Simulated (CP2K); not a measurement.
# GFN2-xTB run of AlH5SO3 (SMILES [OH][Al-]([OH])([OH])[SH2+]), part 2 of 2

CP2K 2026.2. Earlier steps stand in the parts before.

**3. The distorted shape at the same level**

Contents of molecule.xyz:

```xyz
10

O     -1.955734    -0.360695    -0.545000
Al    -0.303036    -0.417109     0.281080
O     -0.173739    -0.562233     1.920232
O      1.078791    -1.282043    -0.699496
S      0.458576     1.881763    -0.236461
H     -2.630591    -0.310498     0.205098
H      0.531419    -1.035098     2.335034
H      0.778162    -1.726092    -1.477903
H      1.841232     1.781076    -0.286027
H      0.275441     1.796732    -1.489319
```

Contents of run.inp:

```
&FORCE_EVAL
  METHOD QUICKSTEP
  &DFT
    ! Quickstep
    &QS
      METHOD XTB
      EPS_DEFAULT 1.0E-10
      &XTB
        GFN_TYPE TBLITE
        &TBLITE
          METHOD GFN2
        &END
        CHECK_ATOMIC_CHARGES F
      &END
    &END
    ! no periodic images
    &POISSON
      PERIODIC NONE
      POISSON_SOLVER ANALYTIC
    &END
    &SCF
      SCF_GUESS ATOMIC
      EPS_SCF 1.0E-06
      MAX_SCF 150
      ADDED_MOS 8
      &DIAGONALIZATION
        ALGORITHM STANDARD
      &END
      &MIXING
        METHOD DIRECT_P_MIXING
        ALPHA 0.4
      &END
    &END
    &PRINT
      &MOMENTS
        PERIODIC F
        REFERENCE COM
        MAX_MOMENT 1
      &END
      &MO ON
        ENERGIES T
        OCCUPATION_NUMBERS T
        NDIGITS 6
        &EACH
          QS_SCF 0
        &END
        ADD_LAST NUMERIC
      &END
      &HIRSHFELD OFF
      &END
    &END
  &END
  &SUBSYS
    ! box in angstrom
    &CELL
      ABC 12.5 11.6 11.8
      PERIODIC NONE
    &END
    &TOPOLOGY
      COORD_FILE_NAME molecule.xyz
      COORD_FILE_FORMAT XYZ
      &CENTER_COORDINATES
      &END
    &END
  &END
  ! extra output
  &PRINT
    &FORCES ON
    &END
  &END
&END

&GLOBAL
  PROJECT_NAME run
  RUN_TYPE ENERGY_FORCE
  PRINT_LEVEL MEDIUM
&END
```

On the command line:

```
$ OMP_NUM_THREADS=1 cp2k.psmp -i run.inp -o run.out
```

The log of the run:

```text
CP2K| version string:                                       CP2K version 2026.2
 CP2K| Input file name                                                   run.inp

 GLOBAL| Basis set file name                                           BASIS_SET
 GLOBAL| Potential file name                                           POTENTIAL
 GLOBAL| Coordinate file name                                       molecule.xyz
 GLOBAL| Method name                                                        CP2K
 GLOBAL| Project name                                                        run
 GLOBAL| Run type                                                   ENERGY_FORCE
 GLOBAL| FFT library                                                       FFTW3
 GLOBAL| Diagonalization library                                       ScaLAPACK
 GLOBAL| Global print level                                               MEDIUM
 GLOBAL| Total number of message passing processes                             1
 GLOBAL| Number of threads for this process                                    1
 GLOBAL| CPU model name                                                  UNKNOWN

 CELL| Volume [angstrom^3]:                                          1711.000000
 CELL| Vector a [angstrom]:      12.500     0.000     0.000   |a| =    12.500000
 CELL| Vector b [angstrom]:       0.000    11.600     0.000   |b| =    11.600000
 CELL| Vector c [angstrom]:       0.000     0.000    11.800   |c| =    11.800000
 CELL| Angle (b,c), alpha [degree]:                                    90.000000
 CELL| Angle (a,c), beta  [degree]:                                    90.000000
 CELL| Angle (a,b), gamma [degree]:                                    90.000000
 CELL| Numerically orthorhombic:                                             YES
 CELL| Periodicity                                                          NONE

 GENERATE|  Preliminary Number of Bonds generated:                             0
 GENERATE|  Achieved consistency in connectivity generation.

                  #####   #####        #     #   #     #       #
                 #     # #     #      #    ##### #     #   # #####  ####
                 #     # #           #       #   ###   #       #   #    #
                 #     #  #####     #        #   #  #  #   #   #   ######
                 #   # #       #   #         #   #   # #   #   #   #
                 #    #  #     #  #          #   #  #  # # #   #    #   #
                  #### #  #####  #           #   ###   ##  #   #     ###

                                   GFN2-xTB
                                 Version 0.0

 xTB| Parameter file                                             xTB1_parameters
 xTB| Basis expansion STO-NG                                                   6
 xTB| Basis expansion STO-NG for Hydrogen                                      4
 xTB| Repulsive pair potential accuracy                               0.1000E-09
 xTB| Repulsive enhancement factor                                      0.000000
 xTB| Halogen interaction potential                                            T
 xTB| Halogen interaction potential cutoff radius                         20.000
 xTB| Nonbonded interactions                                                   F
 xTB| vdW potential type:                                              DFTD3(BJ)
 xTB| D3 Dispersion: Parameter                                         dftd3.dat
 xTB| Huckel constants ks kp kd                        1.850     2.250     2.000
 xTB| Huckel constants ksp k2sh                                  2.080     2.850
 xTB| Mataga-Nishimoto exponent                                            2.000
 xTB| Repulsion potential exponent                                         1.500
 xTB| Coordination number scaling kcn(s) kcn(p) kc     0.006    -0.003    -0.005
 xTB| Electronegativity scaling                                           -0.007
 xTB| Halogen potential scaling kxr kx2                          1.300     0.440
 xTB| SCC mixer:                                                       AUTO
 xTB| tblite accuracy:                                                 1.000E+00
 xTB| tblite SCC mixer damping:                                            0.400
 xTB| tblite SCC mixer iterations:                                           250
 xTB| tblite SCC mixer memory:                                               250
 xTB| tblite SCC mixer solver:                                         GVD
 xTB| tblite SCC mixer omega0:                                         1.000E-02
 xTB| tblite SCC mixer min weight:                                     1.000E+00
 xTB| tblite SCC mixer max weight:                                     1.000E+05
 xTB| tblite SCC mixer weight factor:                                  1.000E-02

 ATOMIC KIND INFORMATION

  1. Atomic kind: O                                     Number of atoms:       3

     Orbital Basis Set                                                 O _STO-4G

       Number of orbital shell sets:                                           2
       Number of orbital shells:                                               2
       Number of primitive Cartesian functions:                                8
       Number of Cartesian basis functions:                                    4
       Number of spherical basis functions:                                    4
       Norm type:                                                              3

     AE Potential information for                                         Oxygen
       Gaussian exponent of the core charge distribution:               3.753049
       Electronic configuration (s p d ...):                       2   4   0   0

[... 100 lines left out ...]
 PW_GRID| Grid span                                                    FULLSPACE

 POISSON| Solver                                                        ANALYTIC
 POISSON| Periodicity                                                       NONE

 Extrapolation method: initial_guess

 Number of electrons:                                                         32
 Number of occupied orbitals:                                                 16
 Number of molecular orbitals:                                                35

 Number of orbital functions:                                                 35
 Number of independent orbital functions:                                     35

 SCF WAVEFUNCTION OPTIMIZATION

  Step     Update method      Time    Convergence         Total energy    Change
  ------------------------------------------------------------------------------
     1 TBLite/Diag 0.40E+00    0.0     1.86564482       -17.1424388653 -1.71E+01
     2 TBLite/Diag 0.40E+00    0.0     1.78063401       -18.8818786788 -1.74E+00
     3 TBLite/Diag 0.40E+00    0.0     0.33931859       -19.1843279644 -3.02E-01
     4 TBLite/Diag 0.40E+00    0.0     0.06136697       -19.2095975859 -2.53E-02
     5 TBLite/Diag 0.40E+00    0.0     0.00370125       -19.2106766517 -1.08E-03
     6 TBLite/Diag 0.40E+00    0.0     0.03198318       -19.2128650402 -2.19E-03
     7 TBLite/Diag 0.40E+00    0.0     0.01498904       -19.2130904767 -2.25E-04
     8 TBLite/Diag 0.40E+00    0.0     0.00480096       -19.2132183667 -1.28E-04
     9 TBLite/Diag 0.40E+00    0.0     0.00071219       -19.2132194113 -1.04E-06
    10 TBLite/Diag 0.40E+00    0.0     0.00024389       -19.2132196755 -2.64E-07
    11 TBLite/Diag 0.40E+00    0.0     0.00012730       -19.2132196671  8.33E-09
    12 TBLite/Diag 0.40E+00    0.0     0.00006317       -19.2132196786 -1.14E-08
    13 TBLite/Diag 0.40E+00    0.0     0.00000763       -19.2132196786  3.45E-12
    14 TBLite/Diag 0.40E+00    0.0     0.00000871       -19.2132196786 -5.47E-11
    15 TBLite/Diag 0.40E+00    0.0     0.00000145       -19.2132196786 -4.43E-12
    16 TBLite/Diag 0.40E+00    0.0     0.00000029       -19.2132196786  4.62E-14

  *** SCF run converged in    16 steps ***

  Core Hamiltonian energy:                                    -19.45173143934252
  Repulsive potential energy:                                   0.09512934903913
  Electrostatic energy:                                         0.14856886237335
  Self-consistent dispersion energy:                           -0.00520080846346
  Non-self consistent dispersion energy:                        0.00001435777673
  Correction for halogen bonding:                               0.00000000000000
  Electronic entropic energy:                                  -0.00000000000000
  Fermi energy:                                                -0.26451074162289

  Total energy:                                               -19.21321967861677
  Total energy (extrapolated to T->0):                        -19.21321967861677

 MULLIKEN POPULATION ANALYSIS

  # Atom   Element   Kind        Atomic population                    Net charge
       1     O          1                 6.533910                     -0.533910
       3     O          1                 6.500335                     -0.500335
       4     O          1                 6.574832                     -0.574832
[... 6 lines of this table left out ...]
      10     H          4                 0.792383                      0.207617
 # Total charge                          32.000000                     -0.000000

 TB_DIPOLE| Dipole type                                             non-periodic
 TB_DIPOLE| Ref. Point [Bohr]      12.39678577      11.05469629      10.52049000
 TB_DIPOLE| Moment [a.u.]           0.66717754       1.17971618      -0.18908487
 TB_DIPOLE| Moment [Debye]          1.69579599       2.99853914      -0.48060576
 TB_DIPOLE| Derivative [a.u.]       0.00000000       0.00000000       0.00000000

 MO| EIGENVALUES AND OCCUPATION NUMBERS
 MO|
 MO|  Index      Eigenvalue [a.u.]        Eigenvalue [eV]             Occupation
 MO|      1              -0.762701             -20.754146               2.000000
 MO|      2              -0.661419             -17.998139               2.000000
 MO|      3              -0.638713             -17.380259               2.000000
[... 31 lines of this table left out ...]
 MO|     35               0.944826              25.710013               0.000000
 MO| Sum:                                                              32.000000
 MO| E(Fermi):           -0.264511 a.u.         -7.197703 eV
 MO| Band gap:            0.179812 a.u.          4.892941 eV

 ENERGY| Total FORCE_EVAL ( QS ) energy [hartree]            -19.213219678616767

 FORCES| Atomic forces [hartree/bohr]
 FORCES|   Atom     x               y               z               |f|
 FORCES|      1  1.36810333E-02  5.71257358E-03  5.62782341E-02   5.81983144E-02
 FORCES|      2 -3.27937013E-03 -3.36307243E-02 -5.57868900E-02   6.52223656E-02
 FORCES|      3  9.62797708E-04  3.09535724E-03  5.16562642E-03   6.09851721E-03
[... 7 lines of this table left out ...]
 FORCES| Sum    -8.82540568E-17 -9.02056208E-17  6.24500451E-17
 FORCES| Total atomic force                                       1.40804264E-16

 MEMORY| Estimated peak process memory [MiB]                                 140

 -------------------------------------------------------------------------------
 ----                             MULTIGRID INFO                            ----
 -------------------------------------------------------------------------------
 total grid count     :          1122              cutoff [a.u.]            1.00

 -------------------------------------------------------------------------------
 -                                                                             -
 -                                T I M I N G                                  -
 -                                                                             -
 -------------------------------------------------------------------------------
 SUBROUTINE                       CALLS  ASD         SELF TIME        TOTAL TIME
                                MAXIMUM       AVERAGE  MAXIMUM  AVERAGE  MAXIMUM
 CP2K                                 1  1.0    0.004    0.004    0.067    0.067
 qs_forces                            1  2.0    0.000    0.000    0.056    0.056
 qs_energies                          1  3.0    0.000    0.000    0.051    0.051
 scf_env_do_scf                       1  4.0    0.000    0.000    0.044    0.044
 scf_env_do_scf_inner_loop           16  5.0    0.006    0.006    0.044    0.044
 qs_scf_new_mos                      16  6.0    0.000    0.000    0.028    0.028
 cp_dbcsr_plus_fm_fm_t               18  7.9    0.000    0.000    0.016    0.016
 calculate_dm_sparse                 17  7.0    0.000    0.000    0.015    0.015
 dbcsr_multiply_generic              18  8.9    0.001    0.001    0.011    0.011
 rebuild_ks_matrix                   17  6.8    0.000    0.000    0.010    0.010
 build_tblite_ks_matrix              17  7.8    0.009    0.009    0.010    0.010
 qs_ks_update_qs_env                 16  6.0    0.000    0.000    0.008    0.008
 eigensolver                         17  7.0    0.001    0.001    0.006    0.006
 copy_dbcsr_to_fm                    33  7.4    0.000    0.000    0.006    0.006
 make_m2s                            36  9.9    0.000    0.000    0.006    0.006
 -------------------------------------------------------------------------------

 -------------------------------------------------------------------------------
```

Run time: 0.44 s. Hardware: 1 thread of Arm Neoverse N1, shared host; peak memory 0.14 GiB.

**4. What came out**

This closing draws on all 2 parts.

At GFN2-xTB:

| quantity | value |
| --- | --- |
| first shape: total energy | -19.24328 Eh |
| first shape: dipole moment (from atomic charges alone) | 2.81 D |
| first shape: HOMO energy | -11.29 eV |
| first shape: LUMO energy | -6.10 eV |
| first shape: HOMO–LUMO gap | 5.19 eV |
| first shape: largest force on an atom | 0.759 eV/Å |
| distorted shape: total energy | -19.21322 Eh |
| distorted shape: dipole moment (from atomic charges alone) | 3.48 D |
| distorted shape: HOMO energy | -11.21 eV |
| distorted shape: LUMO energy | -6.32 eV |
| distorted shape: HOMO–LUMO gap | 4.89 eV |
| distorted shape: largest force on an atom | 3.354 eV/Å |
| energy change with the atoms displaced | 0.818 eV |

With the atoms displaced the energy rises by 0.82 eV (18.9 kcal/mol). The first shape isn't relaxed at this level, so the change isn't measured from a minimum. The largest force (first shape) is 0.76 eV/Å: the shape isn't a stationary point for this species at this level. The dipole (first shape) comes from point charges on the atoms alone, without atomic dipoles, so it is partial. The dipole (distorted shape) comes from point charges on the atoms alone, without atomic dipoles, so it is partial.
